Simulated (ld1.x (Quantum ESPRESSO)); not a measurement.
# Probing ld1.x with odd inputs (Pa, TM semilocal), part 2 of 3

Aim: generate and test a potential, then make single odd or senseless changes to its input and see how the program answers each.

ld1.x (Quantum ESPRESSO) 7.5; LDA (PZ), scalar-relativistic. Step numbers count through all parts.

### Step 3. Configuration tests

Pa.test.in reads:

```
 &input
   title='Pa', zed=91., rel=1, dft='PZ', iswitch=2,
   config='[Rn] 5f2 6d1 7s2 7p0'
 /
 &test
   file_pseudo='Pa.pp', nconf=10,
   configts(1)='5f2 6p6 6d1 7s2 7p0',
   configts(2)='5f2 6p6 6d1 7s1 7p0',
   configts(3)='5f2 6p6 6d1 7s0 7p0',
   configts(4)='5f2 6p6 6d0 7s0 7p0',
   configts(5)='5f3 6p6 6d0 7s2 7p0',
   configts(6)='5f1 6p6 6d1 7s2 7p0',
   configts(7)='5f3 6p6 6d0 7s1 7p0',
   configts(8)='5f1 6p6 6d2 7s2 7p0',
   configts(9)='5f2 6p6 6d1 7s2 7p0', lsdts(9)=1,
   configts(10)='5f2 6p6 6d1 7s1 7p0', lsdts(10)=1
 /
```

On the command line:

```bash
$ ld1.x < Pa.test.in > Pa.test.out
```

Pa.test.out, the pseudopotential blocks, each with the warnings that came before it:

```text
     Warning: n=3, l=1 expected 1 nodes, found 0
     ---------------------- Testing the pseudopotential ----------------------

     Pa
     scalar relativistic calculation

     atomic number is 91.00   valence charge is 11.00
     dft =PZ   lsd =0 sic =0 latt =0  beta=0.20 tr2=1.0E-14
     mesh =1291 r(mesh) = 100.90107 xmin = -7.00 dx = 0.01250

     n l     nl             e AE (Ry)        e PS (Ry)    De AE-PS (Ry)
     4 3     5F   1( 2.00)       -0.18340       -0.18321       -0.00019
     2 1     6P   1( 6.00)       -1.65556       -1.65556        0.00000
     3 2     6D   1( 1.00)       -0.18422       -0.18422        0.00000
     1 0     7S   1( 2.00)       -0.31787       -0.31787        0.00000
     3 1     7P   1( 0.00)       -0.09107       -0.09107        0.00000

     eps = 7.0E-15  iter = 24

     Etot =  -54384.536452 Ry,  -27192.268226 Ha, -739939.313607 eV
     Etotps =   -94.411660 Ry,     -47.205830 Ha,   -1284.536075 eV

     Ekin =      31.167363 Ry,      15.583682 Ha,     424.053580 eV
     Encl =    -108.762472 Ry,     -54.381236 Ha,   -1479.788821 eV
     Ehrt =      48.207966 Ry,      24.103983 Ha,     655.902793 eV
     Ecxc =     -48.281121 Ry,     -24.140561 Ha,    -656.898121 eV
     (Ecc =     -36.465770 Ry,     -18.232885 Ha,    -496.142078 eV)
     Epseu=     -16.743396 Ry,      -8.371698 Ha,    -227.805505 eV

     ---------------------- End of pseudopotential test ----------------------

     ---------------------- Testing the pseudopotential ----------------------

     Pa
     scalar relativistic calculation

     atomic number is 91.00   valence charge is 11.00
     dft =PZ   lsd =0 sic =0 latt =0  beta=0.20 tr2=1.0E-14
     mesh =1291 r(mesh) = 100.90107 xmin = -7.00 dx = 0.01250

     n l     nl             e AE (Ry)        e PS (Ry)    De AE-PS (Ry)
     4 3     5F   1( 2.00)       -0.62280       -0.61686       -0.00594  !
     2 1     6P   1( 6.00)       -2.09756       -2.09406       -0.00350
     3 2     6D   1( 1.00)       -0.58998       -0.58946       -0.00052
     1 0     7S   1( 1.00)       -0.69057       -0.69102        0.00045
     3 1     7P   1( 0.00)       -0.40003       -0.40003        0.00000

     eps = 7.1E-15  iter = 13

     Etot =  -54384.036223 Ry,  -27192.018112 Ha, -739932.507641 eV
     Etotps =   -93.910980 Ry,     -46.955490 Ha,   -1277.723974 eV
     dEtot_ae =       0.500229 Ry
     dEtot_ps =       0.500680 Ry,   Delta E=      -0.000451 Ry

     Ekin =      31.433513 Ry,      15.716756 Ha,     427.674726 eV
     Encl =    -103.907994 Ry,     -51.953997 Ha,   -1413.740286 eV
     Ehrt =      43.651377 Ry,      21.825689 Ha,     593.907246 eV
     Ecxc =     -47.986346 Ry,     -23.993173 Ha,    -652.887492 eV
     (Ecc =     -36.465770 Ry,     -18.232885 Ha,    -496.142078 eV)
     Epseu=     -17.101530 Ry,      -8.550765 Ha,    -232.678168 eV

     ---------------------- End of pseudopotential test ----------------------

     ---------------------- Testing the pseudopotential ----------------------

     Pa
     scalar relativistic calculation

     atomic number is 91.00   valence charge is 11.00
     dft =PZ   lsd =0 sic =0 latt =0  beta=0.20 tr2=1.0E-14
     mesh =1291 r(mesh) = 100.90107 xmin = -7.00 dx = 0.01250

     n l     nl             e AE (Ry)        e PS (Ry)    De AE-PS (Ry)
     4 3     5F   1( 2.00)       -1.12585       -1.11192       -0.01393  !
     2 1     6P   1( 6.00)       -2.60175       -2.59419       -0.00756  !
     3 2     6D   1( 1.00)       -1.04514       -1.04454       -0.00061
     1 0     7S   1( 0.00)       -1.09359       -1.09608        0.00248
     3 1     7P   1( 0.00)       -0.73805       -0.73805        0.00000

     eps = 3.3E-15  iter = 10

     Etot =  -54383.145625 Ry,  -27191.572813 Ha, -739920.390443 eV
     Etotps =   -93.018790 Ry,     -46.509395 Ha,   -1265.585114 eV
     dEtot_ae =       1.390827 Ry
     dEtot_ps =       1.392870 Ry,   Delta E=      -0.002043 Ry

     Ekin =      31.733079 Ry,      15.866540 Ha,     431.750539 eV
     Encl =     -98.316291 Ry,     -49.158145 Ha,   -1337.661278 eV
     Ehrt =      38.898596 Ry,      19.449298 Ha,     529.242357 eV
     Ecxc =     -47.671330 Ry,     -23.835665 Ha,    -648.601493 eV
     (Ecc =     -36.465770 Ry,     -18.232885 Ha,    -496.142078 eV)
     Epseu=     -17.662844 Ry,      -8.831422 Ha,    -240.315239 eV

     ---------------------- End of pseudopotential test ----------------------

     ---------------------- Testing the pseudopotential ----------------------

     Pa
     scalar relativistic calculation

     atomic number is 91.00   valence charge is 11.00
     dft =PZ   lsd =0 sic =0 latt =0  beta=0.20 tr2=1.0E-14
     mesh =1291 r(mesh) = 100.90107 xmin = -7.00 dx = 0.01250

     n l     nl             e AE (Ry)        e PS (Ry)    De AE-PS (Ry)
     4 3     5F   1( 2.00)       -1.80143       -1.77909       -0.02234  !
     2 1     6P   1( 6.00)       -3.26889       -3.25760       -0.01129  !
     3 2     6D   1( 0.00)       -1.62430       -1.62175       -0.00255
     1 0     7S   1( 0.00)       -1.58234       -1.58662        0.00428
     3 1     7P   1( 0.00)       -1.14716       -1.14716        0.00000

     eps = 2.6E-15  iter = 12

     Etot =  -54381.815892 Ry,  -27190.907946 Ha, -739902.298498 eV
     Etotps =   -91.690192 Ry,     -45.845096 Ha,   -1247.508613 eV
     dEtot_ae =       2.720560 Ry
     dEtot_ps =       2.721468 Ry,   Delta E=      -0.000908 Ry

     Ekin =      31.168348 Ry,      15.584174 Ha,     424.066984 eV
     Encl =     -90.620108 Ry,     -45.310054 Ha,   -1232.949378 eV
     Ehrt =      33.137640 Ry,      16.568820 Ha,     450.860557 eV
     Ecxc =     -47.152592 Ry,     -23.576296 Ha,    -641.543691 eV
     (Ecc =     -36.465770 Ry,     -18.232885 Ha,    -496.142078 eV)
     Epseu=     -18.223481 Ry,      -9.111740 Ha,    -247.943085 eV

     ---------------------- End of pseudopotential test ----------------------

     ---------------------- Testing the pseudopotential ----------------------

     Pa
     scalar relativistic calculation

     atomic number is 91.00   valence charge is 11.00
     dft =PZ   lsd =0 sic =0 latt =0  beta=0.20 tr2=1.0E-14
     mesh =1291 r(mesh) = 100.90107 xmin = -7.00 dx = 0.01250

     n l     nl             e AE (Ry)        e PS (Ry)    De AE-PS (Ry)
     4 3     5F   1( 3.00)       -0.02633       -0.02208       -0.00425
     2 1     6P   1( 6.00)       -1.53265       -1.52946       -0.00320
     3 2     6D   1( 0.00)       -0.14002       -0.14172        0.00170
     1 0     7S   1( 2.00)       -0.29401       -0.29827        0.00427
     3 1     7P   1( 0.00)       -0.08497       -0.08497        0.00000

     eps = 9.2E-15  iter = 39

     Etot =  -54384.477513 Ry,  -27192.238756 Ha, -739938.511692 eV
     Etotps =   -94.346085 Ry,     -47.173042 Ha,   -1283.643876 eV
     dEtot_ae =       0.058940 Ry
     dEtot_ps =       0.065575 Ry,   Delta E=      -0.006636 Ry

     Ekin =      36.074054 Ry,      18.037027 Ha,     490.812507 eV
     Encl =    -110.204312 Ry,     -55.102156 Ha,   -1499.406056 eV
     Ehrt =      49.425007 Ry,      24.712503 Ha,     672.461474 eV
     Ecxc =     -48.690076 Ry,     -24.345038 Ha,    -662.462236 eV
     (Ecc =     -36.465770 Ry,     -18.232885 Ha,    -496.142078 eV)
     Epseu=     -20.950757 Ry,     -10.475378 Ha,    -285.049566 eV

     ---------------------- End of pseudopotential test ----------------------

     ---------------------- Testing the pseudopotential ----------------------

     Pa
     scalar relativistic calculation

     atomic number is 91.00   valence charge is 11.00
     dft =PZ   lsd =0 sic =0 latt =0  beta=0.20 tr2=1.0E-14
     mesh =1291 r(mesh) = 100.90107 xmin = -7.00 dx = 0.01250

     n l     nl             e AE (Ry)        e PS (Ry)    De AE-PS (Ry)
     4 3     5F   1( 1.00)       -0.94274       -0.95167        0.00893  !
     2 1     6P   1( 6.00)       -2.34960       -2.35756        0.00796  !
     3 2     6D   1( 1.00)       -0.72517       -0.72095       -0.00422
     1 0     7S   1( 2.00)       -0.77318       -0.76531       -0.00787  !
     3 1     7P   1( 0.00)       -0.44798       -0.44798        0.00000

     eps = 9.7E-15  iter = 12

     Etot =  -54383.985870 Ry,  -27191.992935 Ha, -739931.822549 eV
     Etotps =   -93.860066 Ry,     -46.930033 Ha,   -1277.031257 eV
     dEtot_ae =       0.550583 Ry
     dEtot_ps =       0.551594 Ry,   Delta E=      -0.001011 Ry

     Ekin =      23.546162 Ry,      11.773081 Ha,     320.361848 eV
     Encl =    -100.899780 Ry,     -50.449890 Ha,   -1372.811446 eV
     Ehrt =      41.300786 Ry,      20.650393 Ha,     561.925827 eV
     Ecxc =     -47.276040 Ry,     -23.638020 Ha,    -643.223294 eV
     (Ecc =     -36.465770 Ry,     -18.232885 Ha,    -496.142078 eV)
     Epseu=     -10.531194 Ry,      -5.265597 Ha,    -143.284192 eV

     ---------------------- End of pseudopotential test ----------------------

     ---------------------- Testing the pseudopotential ----------------------

     Pa
     scalar relativistic calculation

     atomic number is 91.00   valence charge is 11.00
     dft =PZ   lsd =0 sic =0 latt =0  beta=0.20 tr2=1.0E-14
     mesh =1291 r(mesh) = 100.90107 xmin = -7.00 dx = 0.01250

     n l     nl             e AE (Ry)        e PS (Ry)    De AE-PS (Ry)
     4 3     5F   1( 3.00)       -0.43888       -0.43038       -0.00850  !
     2 1     6P   1( 6.00)       -1.95468       -1.94933       -0.00534  !
     3 2     6D   1( 0.00)       -0.52481       -0.52807        0.00326
     1 0     7S   1( 1.00)       -0.65080       -0.65792        0.00712  !
     3 1     7P   1( 0.00)       -0.37854       -0.37854        0.00000

     eps = 6.1E-15  iter = 13

     Etot =  -54384.009754 Ry,  -27192.004877 Ha, -739932.147515 eV
     Etotps =   -93.872301 Ry,     -46.936151 Ha,   -1277.197723 eV
     dEtot_ae =       0.526698 Ry
     dEtot_ps =       0.539359 Ry,   Delta E=      -0.012661 Ry

     Ekin =      36.796497 Ry,      18.398249 Ha,     500.641850 eV
     Encl =    -105.552338 Ry,     -52.776169 Ha,   -1436.112716 eV
     Ehrt =      45.053483 Ry,      22.526741 Ha,     612.983863 eV
     Ecxc =     -48.453294 Ry,     -24.226647 Ha,    -659.240643 eV
     (Ecc =     -36.465770 Ry,     -18.232885 Ha,    -496.142078 eV)
     Epseu=     -21.716650 Ry,     -10.858325 Ha,    -295.470077 eV

     ---------------------- End of pseudopotential test ----------------------

     ---------------------- Testing the pseudopotential ----------------------

     Pa
     scalar relativistic calculation

     atomic number is 91.00   valence charge is 11.00
     dft =PZ   lsd =0 sic =0 latt =0  beta=0.20 tr2=1.0E-14
     mesh =1291 r(mesh) = 100.90107 xmin = -7.00 dx = 0.01250

     n l     nl             e AE (Ry)        e PS (Ry)    De AE-PS (Ry)
     4 3     5F   1( 1.00)       -0.38979       -0.40450        0.01472  !
     2 1     6P   1( 6.00)       -1.80244       -1.81461        0.01217  !
     3 2     6D   1( 2.00)       -0.23873       -0.23849       -0.00024
     1 0     7S   1( 2.00)       -0.34347       -0.33921       -0.00426
     3 1     7P   1( 0.00)       -0.09730       -0.09730        0.00000

     eps = 4.4E-15  iter = 21

     Etot =  -54384.460084 Ry,  -27192.230042 Ha, -739938.274563 eV
     Etotps =   -94.332213 Ry,     -47.166107 Ha,   -1283.455146 eV
     dEtot_ae =       0.076368 Ry
     dEtot_ps =       0.079447 Ry,   Delta E=      -0.003079 Ry

     Ekin =      24.243406 Ry,      12.121703 Ha,     329.848346 eV
     Encl =    -107.065345 Ry,     -53.532673 Ha,   -1456.698231 eV
     Ehrt =      46.812695 Ry,      23.406347 Ha,     636.919160 eV
     Ecxc =     -47.739233 Ry,     -23.869617 Ha,    -649.525358 eV
     (Ecc =     -36.465770 Ry,     -18.232885 Ha,    -496.142078 eV)
     Epseu=     -10.583736 Ry,      -5.291868 Ha,    -143.999063 eV

     ---------------------- End of pseudopotential test ----------------------

     ---------------------- Testing the pseudopotential ----------------------

     Pa
     scalar relativistic calculation

     atomic number is 91.00   valence charge is 11.00
     dft =PZ   lsd =1 sic =0 latt =0  beta=0.20 tr2=1.0E-14
     mesh =1291 r(mesh) = 100.90107 xmin = -7.00 dx = 0.01250

     n l     nl             e AE (Ry)        e PS (Ry)    De AE-PS (Ry)
     4 3     5F   1( 2.00)       -0.21187       -0.21264        0.00077
     2 1     6P   1( 3.00)       -1.68445       -1.68595        0.00149
     3 2     6D   1( 1.00)       -0.20336       -0.20386        0.00051
     1 0     7S   1( 1.00)       -0.33133       -0.33119       -0.00013
     3 1     7P   1( 0.00)       -0.09677       -0.09677        0.00000
     4 3     5F   2( 0.00)       -0.13603       -0.13310       -0.00293
     2 1     6P   2( 3.00)       -1.60865       -1.60550       -0.00315
     3 2     6D   2( 0.00)       -0.15477       -0.15371       -0.00106
     1 0     7S   2( 1.00)       -0.29722       -0.29717       -0.00004
     3 1     7P   2( 0.00)       -0.08210       -0.08210        0.00000

     eps = 6.4E-15  iter = 20

     Etot =  -54384.586528 Ry,  -27192.293264 Ha, -739939.994922 eV
     Etotps =   -94.463990 Ry,     -47.231995 Ha,   -1285.248061 eV
     dEtot_ae =      -0.050076 Ry
     dEtot_ps =      -0.052330 Ry,   Delta E=       0.002254 Ry

     Ekin =      29.902035 Ry,      14.951017 Ha,     406.837909 eV
     Encl =    -108.861018 Ry,     -54.430509 Ha,   -1481.129608 eV
     Ehrt =      48.286126 Ry,      24.143063 Ha,     656.966217 eV
     Ecxc =     -48.349497 Ry,     -24.174748 Ha,    -657.828415 eV
     (Ecc =     -36.465770 Ry,     -18.232885 Ha,    -496.142078 eV)
     Epseu=     -15.441636 Ry,      -7.720818 Ha,    -210.094164 eV

     ---------------------- End of pseudopotential test ----------------------

     ---------------------- Testing the pseudopotential ----------------------

     Pa
     scalar relativistic calculation

     atomic number is 91.00   valence charge is 11.00
     dft =PZ   lsd =1 sic =0 latt =0  beta=0.20 tr2=1.0E-14
     mesh =1291 r(mesh) = 100.90107 xmin = -7.00 dx = 0.01250

     n l     nl             e AE (Ry)        e PS (Ry)    De AE-PS (Ry)
     4 3     5F   1( 2.00)       -0.65533       -0.65020       -0.00513  !
     2 1     6P   1( 3.00)       -2.13055       -2.12908       -0.00147
     3 2     6D   1( 1.00)       -0.62263       -0.62324        0.00061
     1 0     7S   1( 1.00)       -0.72099       -0.72139        0.00040
     3 1     7P   1( 0.00)       -0.41982       -0.41982        0.00000
     4 3     5F   2( 0.00)       -0.56850       -0.56019       -0.00831  !
     2 1     6P   2( 3.00)       -2.04271       -2.03530       -0.00741  !
     3 2     6D   2( 0.00)       -0.53034       -0.52738       -0.00296
     1 0     7S   2( 0.00)       -0.62950       -0.62932       -0.00018
     3 1     7P   2( 0.00)       -0.35296       -0.35296        0.00000

     eps = 2.4E-15  iter = 12

     Etot =  -54384.121720 Ry,  -27192.060860 Ha, -739933.670885 eV
     Etotps =   -93.999170 Ry,     -46.999585 Ha,   -1278.923863 eV
     dEtot_ae =       0.414732 Ry
     dEtot_ps =       0.412490 Ry,   Delta E=       0.002242 Ry

     Ekin =      29.806346 Ry,      14.903173 Ha,     405.535992 eV
     Encl =    -104.015320 Ry,     -52.007660 Ha,   -1415.200523 eV
     Ehrt =      43.736142 Ry,      21.868071 Ha,     595.060525 eV
     Ecxc =     -48.087412 Ry,     -24.043706 Ha,    -654.262568 eV
     (Ecc =     -36.465770 Ry,     -18.232885 Ha,    -496.142078 eV)
     Epseu=     -15.438926 Ry,      -7.719463 Ha,    -210.057288 eV

     ---------------------- End of pseudopotential test ----------------------
```

Energies count from the reference configuration 5f2 6p6 6d1 7s2 7p0; the error is all-electron less pseudo. Spin-polarised rows fill open shells by Hund's rule and count from the unpolarised reference.

| valence configuration | charge | ΔE all-electron (eV) | error AE − PS (meV) |
| --- | --- | --- | --- |
| 5f2 6p6 6d1 7s1 7p0 | +1 | 6.806 | -6.1 |
| 5f2 6p6 6d1 7s0 7p0 | +2 | 18.923 | -28 |
| 5f2 6p6 6d0 7s0 7p0 | +3 | 37.015 | -12 |
| 5f3 6p6 6d0 7s2 7p0 | 0 | 0.802 | -90 |
| 5f1 6p6 6d1 7s2 7p0 | +1 | 7.491 | -14 |
| 5f3 6p6 6d0 7s1 7p0 | +1 | 7.166 | -172 |
| 5f1 6p6 6d2 7s2 7p0 | 0 | 1.039 | -42 |
| 5f2 6p6 6d1 7s2 7p0 (spin-polarised) | 0 | -0.681 | +31 |
| 5f2 6p6 6d1 7s1 7p0 (spin-polarised) | +1 | 5.643 | +31 |

(Part 2 of 3 ends here.)
